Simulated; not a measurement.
# OsSe (rocksalt): response to moved atoms and strain

Aim: move atoms of OsSe (rocksalt) or strain its cell, and read the forces, the stress and the rise in energy. This structure was made by substitution into a known type, so it needn't be the compound's stable form.

Method: DFT r²SCAN, scalar-relativistic, plane waves, PAW.

4 further runs of the same task are left out: 1 for a known fault of the program, 3 that didn't finish. Runs told in other sessions of the task aren't counted.

## 1. Starting point

It takes space group Fm-3m (No. 225, cubic). Conventional cell: a = 5.148 Å, b = 5.148 Å, c = 5.148 Å, α = 90.00°, β = 90.00°, γ = 90.00°. Os (site symmetry m-3m) is surrounded by 6 Se at 2.57 Å. Se (site symmetry m-3m) has 6 Os at 2.57 Å in its first shell of neighbours.

Coordinates:

```xyz
2
Lattice="0.0000 2.5738 2.5738 2.5738 0.0000 2.5738 2.5738 2.5738 0.0000" Properties=species:S:1:pos:R:3 pbc="T T T"
Os    2.5738    2.5738    2.5738
Se    0.0000    0.0000    0.0000
```

An earlier run at r²SCAN left this cell at 17.050 Å³/atom and 0.00 GPa (12×12×12 mesh).

The changes: atom 2 (Se) moved 0.02 Å along z; strain e6 = +0.01, atoms carried along.

## 2. Atom 2 (Se) moved 0.02 Å along z

Contents of input.yaml:

```yaml
crystal:
  lattice:
    - [0.0, 2.5737990555, 2.5737990555]
    - [2.5737990555, 0.0, 2.5737990555]
    - [2.5737990555, 2.5737990555, 0.0]
  atoms:
    - { symbol: Os, position: [0.5, 0.5, 0.5], spin: -0.68 }
    - { symbol: Se, position: [0.0038853072, 0.0038853072, -0.0038853072] }
basis:
  ecutwfc: 500
  ecutrho_ratio: 4
kpoints:
  mp_grid: { grid: [12, 12, 12] }
hamiltonian:
  xc: r2scan
scf:
  occupations: { method: gaussian, width: 0.05 }
output:
  forces: true
  stress: true
  eigenvalues: true
  populations: true
  write_density: true
  write_potential: true
  elf: true
  volumetric_format: npy
magnetization:
  spin_polarized: true
checkpoint:
  read: start.run
  write: ck
  compress: false
  write_wavefunctions: false
  write_every: 100000
```

start.run holds the converged state of the cell before the atoms were moved.

The run is started by

```console
$ dft run input.yaml --threads 2 --pin off --max-ram 2662MiB --backend cpu --events-out ev --progress --plain --runs-dir out
```

The program printed:

```text
Warning: checkpoint.read: the run can stay near the saved state's solution: 1 site(s) moved relative to the saved geometry (max |Δs| = 3.885e-3 fractional); the SCF starts from the saved state under `checkpoint.density_extrapolation: transplant`, in force with no word given. A run without `checkpoint.read` takes nothing of the state. A lower free energy from it at the same positions (and U, V and field ramp, if any), with starting moments typed, shows a solution that this start missed, and an equal or higher one rules none out (checkpoint.read, Limitations, in the input reference)
Warning: RAYON_NUM_THREADS=2 ignored (pool sized by the plan → 2); use --threads N
Engine: dft, aarch64-unknown-linux-gnu
Pseudopotentials: kind: paw
Pseudopotential: Os, paw, valence charge 16, recommended cutoff 500 eV (meta_gga), Os.paw
Pseudopotential: Se, paw, valence charge 16, recommended cutoff 500 eV (meta_gga), Se.paw
Functional definition: r2SCAN
  parameter k0 = 0.174
  parameter k1 = 0.065
  parameter a1 = 4.9479
  exchange = r2scan_x(k0 = k0, k1 = k1, a1 = a1)
  correlation = r2scan_c
Crystal: 2 atoms, lattice volume = 34.100 Å³
Basis set: ecut = 500 eV, 893 PW (Γ), exchange–correlation on 108×108×108 points (64 copies of the dense FFT grid, shifted against one another)
Bands: 21, of which v1, the nominal top of the filled ones, is band 16 counted from 1 (15 counted from 0)
Symmetry: 8 space group operations
Space group: I4mm (ITA 107), of the structure as read, at distance tolerance 3.2e-5 Å
Magnetic group: BNS 107.227 (UNI 887), of the structure as read, at distance tolerance 3.2e-5 Å
k-points: 163 of 1728 (time reversal used)
Non-local potential: Os, projectors of the file, l = 0: 3, l = 1: 2, l = 2: 2, l = 3: 1
Non-local potential: Se, projectors of the file, l = 0: 2, l = 1: 2, l = 2: 3, l = 3: 1
PAW form: soft (Blöchl's): semilocal exchange-correlation on the pseudo side does not see the compensation charge
PAW frozen core: Os, regenerated for the run's functional (the file was generated under x = pbe(κ = 0.804, μ = 0.2195149727645171), c = pbe(β = 0.06672455060314922))
PAW frozen core: Se, regenerated for the run's functional (the file was generated under x = pbe(κ = 0.804, μ = 0.2195149727645171), c = pbe(β = 0.06672455060314922))
PAW one-centre angular grid: Os, 590 points (default); XC on 160 Gauss nodes
PAW one-centre angular grid: Se, 590 points (default); XC on 160 Gauss nodes
Initial density: read from a saved state, or passed on in memory by an earlier SCF of this step, an earlier step, the calling program or the single point that the run made first, carried with its atoms to this geometry
Starting moments: Σ|m| = 0.68 μB on 1 of 2 sites; this step starts from the density that it was given
Initial wavefunctions: pseudopotential atomic-orbital guess
Functional: x = r2scan, c = r2scan; τ floored in thin density (d = 2e-4 eV/Å³)
iter 1 solved again at ethr=3.70e-6 eV; its pass at ethr=3.10e-3 eV (dr2=1.18e-3 eV) is discarded
SCF iter   1: F=—  HF=-16873.468968 eV  |F-HF|=—  |Δ(HF+E_count)|=         —  Δρ=1.01e-3 (↑1.01e-3 ↓9.04e-4)  dr2=1.19e-3  dr2_τ=2.46e-4  dr2_m=3.59e-6  M=-0.773 μB ∫|m|=0.795 μB  β_m=1.20  ethr=3.70e-6  ⟨swp⟩=2.1  Hψ=43446  notcnv=0
preconditioner: auto → Kerker (q_TF=auto, 2.700 Å⁻¹)  [metal: Δε(μ)=0.005 eV  Ē_g=10.479 eV  σ=0.050 eV  W_gap=0.05  n_scr=14 (ndim 8)  ℏωp=23.8 eV  f_vac=0.000  D(μ)=3.38/eV (n_scr^D=58)]
spin=Collinear: Kerker preconditioning applied to the charge; magnetization (m = ρ↑ − ρ↓) channel mixes plain (no charge-response kernel on spin).
SCF iter   2: F=—  HF=-16873.469258 eV  |F-HF|=—  |Δ(HF+E_count)|=   2.90e-4  Δρ=7.48e-4 (↑7.48e-4 ↓7.20e-4)  dr2=7.15e-4  dr2_τ=6.08e-6  dr2_m=3.67e-7  M=-0.772 μB ∫|m|=0.794 μB  β_m=1.20  ethr=3.70e-6  ⟨swp⟩=2.0  Hψ=7699  notcnv=0  κ⁻¹=1.0e0(r=1)
SCF iter   3: F=—  HF=-16873.469250 eV  |F-HF|=—  |Δ(HF+E_count)|=   8.52e-6  Δρ=3.68e-4 (↑3.48e-4 ↓3.68e-4)  dr2=1.76e-4  dr2_τ=1.08e-6  dr2_m=2.01e-7  M=-0.771 μB ∫|m|=0.793 μB  β_m=1.20  ethr=2.23e-6  ⟨swp⟩=1.3  Hψ=7299  notcnv=0  κ⁻¹=3.6e-1(r=2)
SCF iter   4: F=—  HF=-16873.469262 eV  |F-HF|=—  |Δ(HF+E_count)|=   1.20e-5  Δρ=8.53e-5 (↑8.53e-5 ↓7.97e-5)  dr2=3.33e-6  dr2_τ=8.02e-8  dr2_m=1.83e-7  M=-0.771 μB ∫|m|=0.793 μB  β_m=1.20  ethr=5.49e-7  ⟨swp⟩=2.0  Hψ=9292  notcnv=0  κ⁻¹=2.3e-3(r=3)
SCF iter   5: F=—  HF=-16873.469262 eV  |F-HF|=—  |Δ(HF+E_count)|=   7.31e-7  Δρ=5.71e-5 (↑5.48e-5 ↓5.71e-5)  dr2=1.73e-6  dr2_τ=2.44e-8  dr2_m=8.52e-9  M=-0.771 μB ∫|m|=0.793 μB  β_m=1.20  ethr=1.04e-8  ⟨swp⟩=2.0  Hψ=8854  notcnv=0  κ⁻¹=7.1e-4(r=4)
SCF iter   6: F=—  HF=-16873.469264 eV  |F-HF|=—  |Δ(HF+E_count)|=   1.71e-6  Δρ=2.09e-5 (↑2.06e-5 ↓2.09e-5)  dr2=2.75e-7  dr2_τ=7.60e-9  dr2_m=2.23e-8  M=-0.771 μB ∫|m|=0.793 μB  β_m=1.20  ethr=5.41e-9  ⟨swp⟩=2.0  Hψ=9279  notcnv=0  κ⁻¹=1.8e-4(r=5)
SCF iter   7: F=—  HF=-16873.469264 eV  |F-HF|=—  |Δ(HF+E_count)|=   3.33e-7  Δρ=9.48e-6 (↑9.48e-6 ↓8.45e-6)  dr2=5.11e-8  dr2_τ=8.47e-10  dr2_m=2.90e-9  M=-0.771 μB ∫|m|=0.793 μB  β_m=1.20  ethr=3.13e-10  ⟨swp⟩=8.7  Hψ=43577  notcnv=0  κ⁻¹=4.8e-5(r=6)
SCF iter   8: F=-16873.469264 eV  HF=-16873.469264 eV  |F-HF|=2.23e-8  |Δ(HF+E_count)|=   3.77e-8  Δρ=6.84e-6 (↑6.84e-6 ↓6.54e-6)  dr2=2.51e-8  dr2_τ=2.75e-10  dr2_m=3.41e-10  M=-0.771 μB ∫|m|=0.793 μB  ethr=1.60e-10  ⟨swp⟩=7.0  Hψ=35789  notcnv=0
SCF 1 converged in 8 iterations: F = -16873.469264 eV  dr2 = 2.51e-8
this state was not tested for a lower state beside it, because the mixer in use, unlike msr1, does not test its closes by its own steps (another_mixer; see scf.mixing.algorithm and scf.lower_state_search)
SCF converged after 8 iterations
Magnetization: -0.7710 μB (15.6145 up, 16.3855 down)
Absolute magnetization: 0.7913 μB (∫|ρ↑−ρ↓|, with the PAW one-centre terms)
Spin contamination: 0.0128 ħ² per cell (⟨S²⟩ above its minimum at these occupations)
Per-site moments (μB) at R_I (Å): [(-0.6141102263761147, 1.053442110392358), (-0.02840206831581059, 1.053442110392358)]
Free energy (F): -16873.469264 eV
Harris-Foulkes:  -16873.469264 eV  (|F-HF|=2.23e-8)
Internal energy: -16873.465022 eV  (E = F + TS)
E sigma→0 (E₀):  -16873.467143 eV
Entropy (-TS):   -0.004243 eV (-2.121 meV/atom)
Fermi energy:    17.478052 eV
--- Per-component energies (eV) ---
  E_band       = -467.884731
  E_kinetic    = 689.423298
  E_local      = -3017.691022  (includes V_loc(G=0)·N_el)
  E_nonlocal   = -593.740982
  E_hartree    = 1432.612541
  E_xc         = -351.032842
  E_vxc        = -419.511101  (∫ρ·V_xc dr)
  E_paw        = -10967.273080  (= ΣΔE_a)
  E_vpaw       = -15.113136  (= ΣTr[D̂ρ^β])
  E_aug_tail   = -0.000353  (compensation charges beyond the density's cutoff)
  E_vtau       = 23.524429  (kinetic-family band-sum trace: ∫τ·v_τ [+ j·A + Jᵃ·Aᵃ] dr)
  E_ewald      = -4063.612799
  E_core_change = -2.149783  (= ΣΔE_core)
  E_smearing   = -0.004243  (= −TS)
  E_closure    = 0.000000  (closes the sum)
  Σ components = -16873.469264   (vs F -16873.469264, Δ=0.00e0)
--- Forces (eV/Å), atoms counted from 1 ---
  atom   1  Os     0.00000000     0.00000000    -0.07921491
  atom   2  Se     0.00000000    -0.00000000     0.07909427
  max |Σ_I F_I| component: 1.21e-4 eV/Å
--- Stress (GPa, compression-positive) ---
       -0.038401       0.000000      -0.000000
        0.000000      -0.038401      -0.000000
       -0.000000       0.000000       0.123496
  P = ⅓ Tr σ = 0.0156 GPa (0.156 kbar)
--- Band table (eV; the first three rows and the last of 326) ---
  k-point 0 ↑: bands = ["-69.7657", "-32.6171", "-32.6170", "-32.6055", "-32.6054", "-32.6054", "-28.6018", "-28.6007", "-28.6007", "0.6473", "15.2137", "15.2137", "15.2651", "15.2760", "15.4429", "15.4569", "15.4569", "15.5745", "20.3575", "27.2762", "30.9023"]
  k-point 1 ↑: bands = ["-69.7656", "-32.6174", "-32.6173", "-32.6055", "-32.6053", "-32.6053", "-28.6047", "-28.6012", "-28.6005", "0.7459", "14.1709", "14.2824", "14.3160", "15.3796", "15.3799", "15.9187", "16.6877", "16.6982", "20.9782", "27.3143", "30.0842"]
  k-point 2 ↑: bands = ["-69.7653", "-32.6183", "-32.6182", "-32.6054", "-32.6052", "-32.6051", "-28.6144", "-28.6010", "-28.6002", "1.0309", "12.7611", "13.3328", "13.3364", "15.6465", "15.6477", "16.2222", "18.0546", "18.0591", "22.2994", "26.8415", "29.1558"]
  k-point 162 ↓: bands = ["-70.1417", "-32.6260", "-32.6254", "-32.6119", "-32.6095", "-32.6095", "-29.1528", "-29.1280", "-29.1280", "2.1782", "10.8767", "13.2255", "13.5688", "13.5688", "15.9903", "16.8171", "16.8171", "17.4172", "19.1956", "27.9566", "29.8429"]
--- Löwdin populations: 2 sites ---
  site symbol       q [e]    m [muB]
     0     Os     15.8210    -0.7416
     1     Se     16.0314    -0.0387
  spilling = 0.004612 (of n_electrons = 32.000000)
```

Wall time 34 s (2 threads of Arm Neoverse V2, shared host); peak memory 0.63 GiB.

Result: volume 17.050 Å³/atom, pressure 0.02 GPa, a metal on this mesh, spin moments in the atoms' spheres Os -0.61 μB.

Forces on the atoms, as numbers:

| atom | x (eV/Å) | y (eV/Å) | z (eV/Å) |
| --- | --- | --- | --- |
| Os1 | 0.000 | 0.000 | -0.079 |
| Se2 | 0.000 | 0.000 | 0.079 |

Axes a, b and c in the maps are those of this run's conventional cell (a, b, c = 3.640, 3.640, 5.148 Å).

Density in a lattice plane of the grid's cell (edges 3.64 and 5.15 Å, at 0.000 of the third edge), which holds Os and Se.

Ten even steps from '0' (0.06 e/Å³) to '9' (45.34 e/Å³):
```
6310000000000013
1100000000000001
0000000000000000
0000000000000000
0000000000000000
0000000000000000
0000000000000000
1100000000000001
1110000000000011
1110000000000011
1110000000000011
1100000000000001
0000000000000000
0000000000000000
0000000000000000
0000000000000000
0000000000000000
1000000000000000
5310000000000013
9620000000000026
```
Columns run along the first of these edges and rows up along the second, over one cell in 16 and 20 even steps from the bottom left corner. Atoms in the plane (fractional): Os at (0.00, 0.50), Se at (0.00, 1.00).

ELF in the same plane.

Ten even steps from '0' (0.03) to '9' (0.77):
```
2379863111368973
6789853101358987
9998641000146899
9886420000024688
5543210000012345
2223210000012322
4554421000124455
7887532101235788
5798532111235897
2588532111235885
5798532111235897
7887532101235788
4554421000124455
2223210000012322
4443210000012344
8876310000013678
9998631000136899
7899852101258998
2479863111368974
0269974111479962
```
Columns run along the first of these edges and rows up along the second, over one cell in 16 and 20 even steps from the bottom left corner. Atoms in the plane (fractional): Os at (0.00, 0.50), Se at (0.00, 1.00).

Both are smooth fields of the valence electrons: close to the nuclei they are not physical.

Spin density (up less down) in a lattice plane of the grid's cell (edges 3.64 and 5.15 Å, at 0.000 of the third edge), which holds Os and Se.

Ten even steps from ' ' (-0.24 e/Å³) to '@' (0.02 e/Å³):
```
@@@@@@@@@@@@@@@@@@@@@@@@@@@@@@@@
@@@@@@@@@@@@@@@@@@@@@@@@@@@@@@@@
%%%%@@@@@@@@@@@@@@@@@@@@@@@@@@%%
%%%%@@@@@@@@@@@@@@@@@@@@@@@@@@%%
%%%%%%%%@@@@@@@@@@@@@@@@@@%%%%%%
%%%%%%%%%%%%@@@@@@@@@@%%%%%%%%%%
@@##++**##%%@@@@@@@@@@%%##**++##
##==..--**%%%%@@@@@@%%%%**--..==
==::  ..++##%%@@@@@@%%##++..  ::
----....++##%%@@@@@@%%##++....--
==::  ..++##%%@@@@@@%%##++..  ::
##==..--**%%%%@@@@@@%%%%**--..==
@@##++**##%%@@@@@@@@@@%%##**++##
%%%%%%%%%%%%@@@@@@@@@@%%%%%%%%%%
%%%%%%%%@@@@@@@@@@@@@@@@@@%%%%%%
%%%%@@@@@@@@@@@@@@@@@@@@@@@@@@%%
%%%%@@@@@@@@@@@@@@@@@@@@@@@@@@%%
%%%%@@@@@@@@@@@@@@@@@@@@@@@@@@%%
@@@@@@@@@@@@@@@@@@@@@@@@@@@@@@@@
@@@@@@@@@@@@@@@@@@@@@@@@@@@@@@@@
```
Columns run along the first of these edges and rows up along the second, over one cell in 16 and 20 even steps from the bottom left corner. Atoms in the plane (fractional): Os at (0.00, 0.50), Se at (0.00, 1.00).

The highest ELF values outside the cores: 0.78 in the shell around Se, 0.8 Å from Se.

## 3. Strain e6 = +0.01, atoms carried along

Contents of input.yaml:

```yaml
crystal:
  lattice:
    - [0.0128689953, 2.5737990555, 2.5737990555]
    - [2.5737990555, 0.0128689953, 2.5737990555]
    - [2.5866680508, 2.5866680508, 0.0]
  atoms:
    - { symbol: Os, position: [0.5, 0.5, 0.5], spin: -0.68 }
    - { symbol: Se, position: [0.0, 0.0, 0.0] }
basis:
  ecutwfc: 500
  ecutrho_ratio: 4
kpoints:
  mp_grid: { grid: [12, 12, 12] }
hamiltonian:
  xc: r2scan
scf:
  occupations: { method: gaussian, width: 0.05 }
output:
  forces: true
  stress: true
  eigenvalues: true
  populations: true
magnetization:
  spin_polarized: true
```

The run is started by

```console
$ dft run input.yaml --threads 2 --pin off --max-ram 2662MiB --backend cpu --events-out ev --progress --plain --runs-dir out
```

The program printed, shortened:

```text
Warning: RAYON_NUM_THREADS=2 ignored (pool sized by the plan → 2); use --threads N
[...]
[... 4 set-up lines as earlier in the session ...]
[...]
Crystal: 2 atoms, lattice volume = 34.099 Å³
Basis set: ecut = 500 eV, 881 PW (Γ), exchange–correlation on 108×108×108 points (64 copies of the dense FFT grid, shifted against one another)
Bands: 21, of which v1, the nominal top of the filled ones, is band 16 counted from 1 (15 counted from 0)
[... 1 set-up line as earlier in the session ...]
Space group: Immm (ITA 71), of the structure as read, at distance tolerance 3.2e-5 Å
Magnetic group: BNS 71.533 (UNI 631), of the structure as read, at distance tolerance 3.2e-5 Å
k-points: 280 of 1728
[...]
Starting moments: Σ|m| = 0.68 μB on 1 of 2 sites
[...]
Absolute magnetization: 0.7952 μB (∫|ρ↑−ρ↓|, with the PAW one-centre terms)
Spin contamination: 0.0131 ħ² per cell (⟨S²⟩ above its minimum at these occupations)
Per-site moments (μB) at R_I (Å): [(-0.6219308346236302, 1.06169211039375), (-0.028944250124932566, 1.06169211039375)]
Free energy (F): -16873.470159 eV
[...]
E sigma→0 (E₀):  -16873.468209 eV
Entropy (-TS):   -0.003900 eV (-1.950 meV/atom)
Fermi energy:    17.479987 eV
[...]
--- Forces (eV/Å), atoms counted from 1 ---
  atom   1  Os     0.00000000     0.00000000    -0.00000000
  atom   2  Se    -0.00000000    -0.00000000     0.00000000
[...]
--- Stress (GPa, compression-positive) ---
       -0.050888       1.422541       0.000000
        1.422541      -0.050888       0.000000
        0.000000       0.000000       0.076138
  P = ⅓ Tr σ = -0.0085 GPa (-0.085 kbar)
--- Band table (eV; the first three rows and the last of 560) ---
[... band rows left out ...]
[...]
--- Löwdin populations: 2 sites ---
  site symbol       q [e]    m [muB]
     0     Os     15.8209    -0.7451
     1     Se     16.0315    -0.0389
  spilling = 0.004611 (of n_electrons = 32.000000)
```

Wall time 62 s (2 threads of Arm Neoverse V2, shared host); peak memory 0.71 GiB.

This gives: volume 17.050 Å³/atom, pressure -0.01 GPa, no gap, spin moments in the atoms' spheres Os -0.62 μB.

## 4. The distortions side by side

| change | change of free energy (meV/atom) | largest force (eV/Å) | largest change of stress (GPa) |
| --- | --- | --- | --- |
| atom 2 (Se) moved 0.02 Å along z | -0.39 | 0.079 | 0.12 |
| strain e6 = +0.01, atoms carried along | -0.84 | 0.000 | 1.42 |

Moving atom 2 by 0.02 Å meets a driving force of 0.079 eV/Å along the move, a force constant of about -4.0 eV/Å². Under e6 = +0.01 the matching stress changes by +1.42 GPa (compression positive), while the largest change is +1.42 GPa in component xy. The stress drives this strain further, which points to an instability. A distortion lowers the energy, so the starting cell or its electronic state is no minimum. Spin–orbit coupling is left out, though the cell holds Os; in elements this heavy it can shift levels and gaps by tenths of an eV.
